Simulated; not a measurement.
**MP2/6-311+G(d,p) run of C2H4O2 (methyl formate)**

What is the electronic atomisation energy of C2H4O2 (methyl formate) at MP2/6-311+G**? 

The results are computed with an electronic-structure code.

**1. The molecule**

The species is C2H4O2 (8 atoms), typed as a singlet with charge 0. As SMILES, `COC=O`. The coordinates come from a PBE0-D4/def2-TZVP relaxation.

Bond lengths: C1–O2 1.427 Å, O2–C3 1.330 Å, C3–O4 1.196 Å, C1–H5 1.091 Å, C1–H6 1.087 Å, C1–H7 1.091 Å, C3–H8 1.100 Å. Angles: C1–O2–C3 115.2°, O2–C3–O4 125.8°, O2–C1–H5 110.5°, O2–C1–H6 105.9°, O2–C1–H7 110.5°, O2–C3–H8 109.2°, O4–C3–H8 125.0°, H5–C1–H6 110.6°, H5–C1–H7 108.9°, H6–C1–H7 110.6°.

**2. A single-point energy at MP2/6-311+G(d,p)**

Input file in.yaml:

```yaml
crystal:
  periodic: [false, false, false]
  atoms:
    - {symbol: C, position_ang: [0.012500, 1.014000, -0.113700]}
    - {symbol: O, position_ang: [0.065700, -0.091700, 0.787600]}
    - {symbol: C, position_ang: [0.016500, -1.291800, 0.216700]}
    - {symbol: O, position_ang: [-0.066200, -1.504700, -0.957200]}
    - {symbol: H, position_ang: [-0.916500, 0.996100, -0.684900]}
    - {symbol: H, position_ang: [0.062500, 1.905400, 0.506600]}
    - {symbol: H, position_ang: [0.853900, 0.981700, -0.806900]}
    - {symbol: H, position_ang: [0.064000, -2.066100, 0.996100]}
basis:
  gaussian: {orbitals: 6-311+G_st__st_.json}
accuracy: high
correlation: {method: mp2, frozen_orbitals: {C: 1, H: 0, O: 1}}
```

The basis set 6-311+G** is read from a file made from the Basis Set Exchange's data (not shown).

Started as:

```console
$ dft run in.yaml --threads 1 --pin off --max-ram 3480MiB --events-out events.jsonl --progress --plain --runs-dir runs
```

What it wrote:

```text
Warning: RAYON_NUM_THREADS=1 ignored (pool sized by the plan → 1); use --threads N
Functional definition: HF
  name "HF"
  exchange = exact_x
  correlation = 0
2200 factors; integrals over basis functions are off by at most 3.7e-9 eV
mean field evaluation 1: about -6197.0307 eV, gradient 4.0e1 eV
mean field evaluation 2: about -6197.0346 eV, gradient 4.0e1 eV
mean field evaluation 4: about -6200.1959 eV, gradient 4.1e0 eV
mean field evaluation 8: about -6200.2523 eV, gradient 4.4e-1 eV
mean field -6200.25400231 eV, -227.8551319020 hartree, gradient 1.5e-8 eV, S^2 0.000000; 0 other end points of the search recorded, 0 dependent functions left out
4 core orbitals not correlated: weight in the atoms' cores, before any rotation towards them, 1.000 or more for the frozen orbitals, at most 0.000 for the correlated occupied ones
reference -6200.25400231 eV, -227.8551319020 hartree; 12, 12 occupied and 96, 96 virtual orbitals, 2200 factors
second order -18.61115180 eV of doubles, -0.00000000 eV of singles
Total energy: -6218.86515411 eV, -228.5390791154 hartree
```

Wall time 4.2 s (1 thread of Arm Neoverse V2, shared host); peak memory 0.32 GiB.

**3. The C atom at the same level**

Input file input.yaml:

```yaml
crystal:
  periodic: [false, false, false]
  atoms:
    - symbol: C
      position_ang: [0.000000, 0.000000, 0.000000]
basis:
  gaussian:
    orbitals: 6-311+G_st__st_.json
magnetization:
  spin_polarized: true
  initial_magnetization: 2
correlation:
  method: mp2
  frozen_orbitals: {C: 1}
accuracy: high
```

The basis set 6-311+G** is read from a file made from the Basis Set Exchange's data (not shown).

Run the same way, it converges to -37.74587 Eh (log not shown).

**4. The H atom: the energy at UHF/6-311+G(d,p)**

Input file job.yaml:

```yaml
crystal:
  periodic: [false, false, false]
  atoms:
    - {symbol: H, position_ang: [0.000000, 0.000000, 0.000000]}
basis:
  gaussian: {orbitals: 6-311+G_st__st_.json}
total_charge: 0
magnetization: {spin_polarized: true, initial_magnetization: 1}
hamiltonian: {xc: hf}
accuracy: high
```

The basis set 6-311+G** is read from a file made from the Basis Set Exchange's data (not shown).

Run the same way, it converges to -0.49981 Eh (log not shown).

**5. The O atom**

Input file input.yaml:

```yaml
crystal:
  periodic: [false, false, false]
  atoms:
    - {symbol: O, position_ang: [0.000000, 0.000000, 0.000000]}
basis:
  gaussian: {orbitals: 6-311+G_st__st_.json}
accuracy: high
correlation: {method: mp2, frozen_orbitals: {O: 1}}
magnetization: {spin_polarized: true, initial_magnetization: 2}
```

The basis set 6-311+G** is read from a file made from the Basis Set Exchange's data (not shown).

Started as:

```console
$ dft run input.yaml --threads 1 --pin off --max-ram 3480MiB --events-out events.jsonl --progress --plain --runs-dir runs
```

What it wrote:

```text
Warning: RAYON_NUM_THREADS=1 ignored (pool sized by the plan → 1); use --threads N
Functional definition: HF
  name "HF"
  exchange = exact_x
  correlation = 0
174 factors; integrals over basis functions are off by at most 3.4e-9 eV
mean field evaluation 1: about -2035.3136 eV, gradient 7.7e0 eV
mean field evaluation 2: about -2035.3156 eV, gradient 7.7e0 eV
mean field evaluation 4: about -2035.6043 eV, gradient 8.4e-1 eV
mean field evaluation 8: about -2035.6130 eV, gradient 1.1e-4 eV
mean field evaluation 16: about -2035.6130 eV, gradient 4.3e-2 eV
mean field evaluation 32: about -2035.6123 eV, gradient 2.9e-1 eV
mean field -2035.61295862 eV, -74.8073964413 hartree, gradient 2.0e-8 eV, S^2 2.007610; 3 other end points of the search recorded, 0 dependent functions left out
1 core orbitals not correlated: weight in the atoms' cores, before any rotation towards them, 1.000 or more for the frozen orbitals, at most 0.000 for the correlated occupied ones
reference -2035.61295862 eV, -74.8073964413 hartree; 4, 2 occupied and 17, 19 virtual orbitals, 174 factors
second order -3.11256927 eV of doubles, -0.00000000 eV of singles
Total energy: -2038.72552789 eV, -74.9217812521 hartree
```

Run time: 0.06 s. Hardware: 1 thread of Arm Neoverse V2, shared host.

**6. Summary of results**

At MP2/6-311+G**, 4 core orbitals frozen:

| quantity | value |
| --- | --- |
| molecule: total energy | -228.53908 Eh |
| molecule: correlation energy (4 core orbitals frozen) | -683.9 mEh |
| C atom: total energy | -37.74587 Eh |
| C atom: correlation energy (1 core orbital frozen) | -56.3 mEh |
| C atom: ⟨S²⟩ | 2.008 |
| H atom: total energy | -0.49981 Eh |
| H atom: ⟨S²⟩ | 0.750 |
| O atom: total energy | -74.92178 Eh |
| O atom: correlation energy (1 core orbital frozen) | -114.4 mEh |
| O atom: ⟨S²⟩ | 2.008 |
| electronic atomisation energy | 32.777 eV |

What this shows: Taking the molecule apart into free atoms costs 32.78 eV (3162 kJ/mol), before zero-point energy and without spin-orbit coupling.
